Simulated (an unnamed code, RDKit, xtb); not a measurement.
# Isomers of C5H8ClFSi, a sample narrowed down, part 2 of 2

A sample of isomers of C5H8ClFSi is drawn. Aim: find which of them has the lowest free energy at 298.15 K, then its properties. The sample is small against all isomers, and the most stable one of this formula need not be in it.

xtb, the unnamed code and PySCF; isolated molecules. Earlier steps stand in the parts before.

## 7. Are they minima? Harmonic frequencies

The lowest few in one piece go on as finalists. In this search the thermal terms come from GFN2-xTB at its own nearest minimum. The first, c349a:

The input, start.xyz:

```xyz
16
c349a
C     -0.546303     1.253261     1.679945
C      0.517163     1.495595     0.634836
C     -0.123391     0.869289    -0.630128
C     -1.114568    -0.198563    -0.101769
C     -1.439794     0.327917     1.275423
Cl     1.117873     0.154385    -1.759347
F     -1.944679     1.499591    -2.780819
Si    -1.011972     2.219443    -1.637633
H     -1.925664     3.011944    -0.746608
H      0.001995     3.096465    -2.306010
H     -0.549068     1.753357     2.659920
H      1.465915     0.968287     0.887910
H      0.789595     2.567419     0.505349
H     -1.994190    -0.334356    -0.765996
H     -0.612217    -1.191769    -0.042383
H     -2.283401    -0.043155     1.876364
```

Run with:

```sh
xtb start.xyz --gfn 2 --ohess tight
```

What it wrote, shortened:

```text
* xtb version 6.7.1
[...]
          :  # basis functions                  52          :
[...]
          :  # electrons                        46          :
[...]
          :  Hamiltonian                  GFN2-xTB          :
[...]
          :  net charge                          0          :
          :  unpaired electrons                  0          :
[...]
   *** convergence criteria satisfied after 15 iterations ***
[...]
   *** GEOMETRY OPTIMIZATION CONVERGED AFTER 12 ITERATIONS ***
[...]
   *** convergence criteria satisfied after 3 iterations ***
[...]
         ::                     SUMMARY                     ::
         :::::::::::::::::::::::::::::::::::::::::::::::::::::
         :: total energy             -25.845365021112 Eh    ::
         :: gradient norm              0.000129727918 Eh/a0 ::
         :: HOMO-LUMO gap              4.726819172030 eV    ::
         ::.................................................::
         :: SCC energy               -26.105125071407 Eh    ::
         :: -> isotropic ES            0.032860007293 Eh    ::
         :: -> anisotropic ES          0.001444524510 Eh    ::
         :: -> anisotropic XC          0.007477829537 Eh    ::
         :: -> dispersion             -0.014055646015 Eh    ::
         :: repulsion energy           0.259760050295 Eh    ::
         :: add. restraining           0.000000000000 Eh    ::
         :: total charge               0.000000000000 e     ::
         :::::::::::::::::::::::::::::::::::::::::::::::::::::
[...]
        23        2.0000           -0.3873977             -10.5416 (HOMO)
        24                         -0.2136902              -5.8148 (LUMO)
[...]
molecular dipole:
                 x           y           z       tot (Debye)
 q only:       -0.400       0.846       0.746
   full:       -0.176       0.584       0.871       2.703
molecular quadrupole (traceless):
[...]
          | TOTAL ENERGY              -25.845365021128 Eh   |
          | TOTAL ENTHALPY            -25.721202675761 Eh   |
          | TOTAL FREE ENERGY         -25.766032062328 Eh   |
          | GRADIENT NORM               0.000129519939 Eh/α |
[...]
```

## 8. Zero-point energy and free-energy terms

As xtb prints them, at 298.15 K, with its own treatment of low modes:

| label | SMILES | spin | lowest mode (cm⁻¹) | zero-point (kcal/mol) | G − E (kcal/mol) |
| --- | --- | --- | --- | --- | --- |
| c349a | F[SiH2]C1(Cl)CC=CC1 | singlet | 50 | 71.6 | 49.8 |
| c328a | F[C@@H]1C=CCC[Si@@H]1Cl | singlet | 45 | 73.4 | 51.9 |
| c128a | FCC1=C(Cl)C[SiH2]C1 | singlet | 38 | 70.8 | 48.8 |

## 9. Energies at the top level

Single points at CCSD(T)/def2-SVP + MP2/def2-TZVPP - MP2/def2-SVP on the refined geometries decide the order.

c349a, CCSD(T)/def2-SVP:

The input, input.yaml:

```yaml
crystal:
  periodic: [false, false, false]
  atoms:
    - {symbol: C, position_ang: [-0.546303, 1.253261, 1.679945]}
    - {symbol: C, position_ang: [0.517163, 1.495595, 0.634836]}
    - {symbol: C, position_ang: [-0.123391, 0.869289, -0.630128]}
    - {symbol: C, position_ang: [-1.114568, -0.198563, -0.101769]}
    - {symbol: C, position_ang: [-1.439794, 0.327917, 1.275423]}
    - {symbol: Cl, position_ang: [1.117873, 0.154385, -1.759347]}
    - {symbol: F, position_ang: [-1.944679, 1.499591, -2.780819]}
    - {symbol: Si, position_ang: [-1.011972, 2.219443, -1.637633]}
    - {symbol: H, position_ang: [-1.925664, 3.011944, -0.746608]}
    - {symbol: H, position_ang: [0.001995, 3.096465, -2.306010]}
    - {symbol: H, position_ang: [-0.549068, 1.753357, 2.659920]}
    - {symbol: H, position_ang: [1.465915, 0.968287, 0.887910]}
    - {symbol: H, position_ang: [0.789595, 2.567419, 0.505349]}
    - {symbol: H, position_ang: [-1.994190, -0.334356, -0.765996]}
    - {symbol: H, position_ang: [-0.612217, -1.191769, -0.042383]}
    - {symbol: H, position_ang: [-2.283401, -0.043155, 1.876364]}
basis:
  gaussian: {orbitals: def2-SVP}
correlation: {method: ccsd_t, frozen_orbitals: {C: 1, Si: 5, F: 1, Cl: 5, H: 0}}
```

Run with:

```sh
dft run input.yaml --threads 4 --pin off --max-ram 7830MiB --events-out events.jsonl --progress --plain --runs-dir runs
```

What it wrote, shortened:

```text
Warning: RAYON_NUM_THREADS=4 ignored (pool sized by the plan → 4); use --threads N
Functional definition: HF
  name "HF"
[...]
1601 factors; integrals over basis functions are off by at most 1.3e-3 eV
[...]
mean field -28339.13257721 eV, -1041.4439132586 hartree, gradient 9.9e-7 eV, S^2 0.000000; 0 other end points of the search recorded, 0 dependent functions left out; unrestricted orbitals would lower it
16 core orbitals not correlated: weight in the atoms' cores, before any rotation towards them, 1.000 or more for the frozen orbitals, at most 0.000 for the correlated occupied ones
reference -28339.13257721 eV, -1041.4439132586 hartree; 23, 23 occupied and 121, 121 virtual orbitals, 1601 factors
second order -29.81377031 eV of doubles, -0.00000000 eV of singles
cycle   1  -30.78773388 eV  change   -9.7e-1 eV  update   1.2e-1
[...]
cycle   8  -31.75442304 eV  change    1.7e-5 eV  update   4.7e-5
perturbative correction -1.01940738 eV, -0.0374625302 hartree
Total energy: -28371.90640763 eV, -1042.6483293115 hartree
```

Run time: 38 s. Hardware: 4 threads of Arm Neoverse V2, shared host; peak memory 1.6 GiB.

## 10. c349a at MP2/def2-TZVPP

The input, input.yaml:

```yaml
crystal:
  periodic: [false, false, false]
  atoms:
    - symbol: C
      position_ang: [-0.546303, 1.253261, 1.679945]
    - symbol: C
      position_ang: [0.517163, 1.495595, 0.634836]
    - symbol: C
      position_ang: [-0.123391, 0.869289, -0.630128]
    - symbol: C
      position_ang: [-1.114568, -0.198563, -0.101769]
    - symbol: C
      position_ang: [-1.439794, 0.327917, 1.275423]
    - symbol: Cl
      position_ang: [1.117873, 0.154385, -1.759347]
    - symbol: F
      position_ang: [-1.944679, 1.499591, -2.780819]
    - symbol: Si
      position_ang: [-1.011972, 2.219443, -1.637633]
    - symbol: H
      position_ang: [-1.925664, 3.011944, -0.746608]
    - symbol: H
      position_ang: [0.001995, 3.096465, -2.306010]
    - symbol: H
      position_ang: [-0.549068, 1.753357, 2.659920]
    - symbol: H
      position_ang: [1.465915, 0.968287, 0.887910]
    - symbol: H
      position_ang: [0.789595, 2.567419, 0.505349]
    - symbol: H
      position_ang: [-1.994190, -0.334356, -0.765996]
    - symbol: H
      position_ang: [-0.612217, -1.191769, -0.042383]
    - symbol: H
      position_ang: [-2.283401, -0.043155, 1.876364]
basis:
  gaussian: {orbitals: def2-TZVPP}
correlation: {method: mp2, frozen_orbitals: {C: 1, Si: 5, F: 1, Cl: 5, H: 0}}
```

Run with:

```sh
dft run input.yaml --threads 4 --pin off --max-ram 7830MiB --events-out events.jsonl --progress --plain --runs-dir runs
```

What it wrote:

```text
Warning: RAYON_NUM_THREADS=4 ignored (pool sized by the plan → 4); use --threads N
[... 2 set-up lines as earlier in the session ...]
  exchange = exact_x
  correlation = 0
2282 factors; integrals over basis functions are off by at most 1.1e-3 eV
mean field evaluation 1: about -28349.8761 eV, gradient 4.4e1 eV
mean field evaluation 2: about -28350.3236 eV, gradient 4.4e1 eV
mean field evaluation 4: about -28355.4364 eV, gradient 5.5e0 eV
mean field evaluation 8: about -28355.5380 eV, gradient 3.1e-1 eV
mean field -28355.53836568 eV, -1042.0468148647 hartree, gradient 1.6e-6 eV, S^2 0.000000; 0 other end points of the search recorded, 0 dependent functions left out; unrestricted orbitals would lower it
mean field evaluation 16: about -28355.4418 eV, gradient 1.5e0 eV
16 core orbitals not correlated: weight in the atoms' cores, before any rotation towards them, 1.000 or more for the frozen orbitals, at most 0.000 for the correlated occupied ones
reference -28355.53836568 eV, -1042.0468148647 hartree; 23, 23 occupied and 343, 343 virtual orbitals, 2282 factors
second order -37.67831110 eV of doubles, -0.00000000 eV of singles
Total energy: -28393.21667679 eV, -1043.4314672585 hartree
```

Run time: 13 s. Hardware: 4 threads of Arm Neoverse V2, shared host; peak memory 1.7 GiB.

## 11. c328a at CCSD(T)/def2-SVP

The input, input.yaml:

```yaml
crystal:
  periodic: [false, false, false]
  atoms:
    - {symbol: C, position_ang: [-0.286967, 2.588657, -0.559455]}
    - {symbol: C, position_ang: [0.418143, 1.469776, -1.266817]}
    - {symbol: C, position_ang: [0.593347, 0.250238, -0.710971]}
    - {symbol: C, position_ang: [0.063399, -0.094553, 0.662628]}
    - {symbol: C, position_ang: [-1.454771, 0.194830, 0.819736]}
    - {symbol: Cl, position_ang: [-3.299618, 1.707261, -1.432450]}
    - {symbol: F, position_ang: [-0.476795, 3.687505, -1.395121]}
    - {symbol: Si, position_ang: [-1.939461, 1.897037, 0.135977]}
    - {symbol: H, position_ang: [0.318113, 2.925336, 0.321881]}
    - {symbol: H, position_ang: [0.784172, 1.699230, -2.281542]}
    - {symbol: H, position_ang: [1.131811, -0.524844, -1.279050]}
    - {symbol: H, position_ang: [0.265148, -1.159182, 0.897036]}
    - {symbol: H, position_ang: [0.621307, 0.489439, 1.431439]}
    - {symbol: H, position_ang: [-1.766429, 0.104336, 1.880850]}
    - {symbol: H, position_ang: [-2.040315, -0.556212, 0.249863]}
    - {symbol: H, position_ang: [-2.552548, 2.821061, 1.147816]}
basis:
  gaussian:
    orbitals: def2-SVP
correlation:
  method: ccsd_t
  frozen_orbitals: {C: 1, Si: 5, F: 1, Cl: 5, H: 0}
```

Run with:

```sh
dft run input.yaml --threads 4 --pin off --max-ram 7830MiB --events-out events.jsonl --progress --plain --runs-dir runs
```

What it wrote, shortened:

```text
Warning: RAYON_NUM_THREADS=4 ignored (pool sized by the plan → 4); use --threads N
[... 2 set-up lines as earlier in the session ...]
[...]
1603 factors; integrals over basis functions are off by at most 1.1e-3 eV
[...]
mean field -28338.97317596 eV, -1041.4380553705 hartree, gradient 1.3e-6 eV, S^2 0.000000; 0 other end points of the search recorded, 0 dependent functions left out; unrestricted orbitals would lower it
16 core orbitals not correlated: weight in the atoms' cores, before any rotation towards them, 1.000 or more for the frozen orbitals, at most 0.000 for the correlated occupied ones
reference -28338.97317596 eV, -1041.4380553705 hartree; 23, 23 occupied and 121, 121 virtual orbitals, 1603 factors
second order -29.53077767 eV of doubles, -0.00000000 eV of singles
cycle   1  -30.65919449 eV  change    -1.1e0 eV  update   1.2e-1
[...]
cycle   8  -31.57362133 eV  change    2.4e-5 eV  update   4.8e-5
perturbative correction -0.99326377 eV, -0.0365017704 hartree
Total energy: -28371.54006106 eV, -1042.6348663235 hartree
```

It took 38 s on 4 threads of Arm Neoverse V2, shared host; peak memory 1.6 GiB.

For c349a, c328a, c128a the log finds that unrestricted Hartree-Fock orbitals lie lower, a sign to watch the closed-shell reference there.

## 12. Putting it together

Energies in kcal/mol from c349a; G adds the thermal terms to the CCSD(T)/def2-SVP + MP2/def2-TZVPP - MP2/def2-SVP energy. The columns left of the relaxed level are at the tight-binding geometries.

| label | SMILES | spin | GFN2-xTB | HF/STO-3G | r2SCAN-D4/def2-SVP | PBE-D3(BJ)/def2-SVP | HF/def2-SVP | MP2/def2-SVP | CCSD(T)/def2-SVP + MP2/def2-TZVPP - MP2/def2-SVP | G | share at equilibrium | T1 |
| --- | --- | --- | --- | --- | --- | --- | --- | --- | --- | --- | --- | --- |
| c349a | F[SiH2]C1(Cl)CC=CC1 | singlet | 0.0 | 0.0 | 0.0 | 0.0 | 0.0 | 0.0 | 0.0 | 0.0 | 100.0 % | 0.011 |
| c328a | F[C@@H]1C=CCC[Si@@H]1Cl | singlet | 22.1 | -27.1 | 2.9 | 2.3 | 3.7 | 10.2 | 9.0 | 11.1 | < 0.1 % | 0.010 |
| c128a | FCC1=C(Cl)C[SiH2]C1 | singlet | 40.1 | 1.9 | 29.8 | 28.7 | 34.4 | 36.2 | 37.5 | 36.5 | < 0.1 % | 0.011 |

Lowest found: c349a, `F[SiH2]C1(Cl)CC=CC1`, a singlet. Bond lengths: C1–C2 1.511 Å, C2–C3 1.550 Å, C3–C4 1.550 Å, C1–C5 1.348 Å, C4–C5 1.510 Å, C3–Cl6 1.824 Å, C3–Si8 1.905 Å, F7–Si8 1.642 Å, Si8–H9 1.502 Å, Si8–H10 1.498 Å, C1–H11 1.100 Å, C2–H12 1.115 Å, C2–H13 1.113 Å, C4–H14 1.111 Å, C4–H15 1.115 Å, C5–H16 1.100 Å. Some angles: C1–C2–C3 102.1°, C2–C1–C5 111.7°, C2–C3–C4 105.3°, C2–C3–Cl6 112.5°, C2–C3–Si8 109.8°, C4–C3–Cl6 112.1°, C4–C3–Si8 111.7°, Cl6–C3–Si8 105.5°, C3–C4–C5 102.0°, C1–C5–C4 111.7°.

```xyz
16

C    -0.5463    1.2533    1.6799
C     0.5172    1.4956    0.6348
C    -0.1234    0.8693   -0.6301
C    -1.1146   -0.1986   -0.1018
C    -1.4398    0.3279    1.2754
Cl    1.1179    0.1544   -1.7593
F    -1.9447    1.4996   -2.7808
Si   -1.0120    2.2194   -1.6376
H    -1.9257    3.0119   -0.7466
H     0.0020    3.0965   -2.3060
H    -0.5491    1.7534    2.6599
H     1.4659    0.9683    0.8879
H     0.7896    2.5674    0.5053
H    -1.9942   -0.3344   -0.7660
H    -0.6122   -1.1918   -0.0424
H    -2.2834   -0.0432    1.8764
```

## 13. Outcome

The summary covers parts 1 to 2.

| quantity | value |
| --- | --- |
| lowest structure found | F[SiH2]C1(Cl)CC=CC1, singlet |
| next finalist | F[C@@H]1C=CCC[Si@@H]1Cl, singlet, 11.1 kcal/mol higher in G |
| share at equilibrium, among the finalists | 100.0 % |
| funnel | 26 starts, 25 minima at GFN2-xTB, 7 screening runs, 3 relaxed, 3 ranked |

In words: The lowest structure found is `F[SiH2]C1(Cl)CC=CC1`. Among the finalists first place is clear (11.1 kcal/mol); structures outside the list aren't covered. GFN2-xTB, r2SCAN-D4/def2-SVP, PBE-D3(BJ)/def2-SVP, HF/def2-SVP and MP2/def2-SVP already put its bonding pattern lowest among the structures in one piece; HF/STO-3G favours the singlet F[C@@H]1C=CCC[Si@@H]1Cl. Lowest found is not proven lowest: the search is finite, and each finalist counts with one conformer. Only 13 drawn patterns were tried, so whole families of isomers are missing, and the result ranks this sample alone.
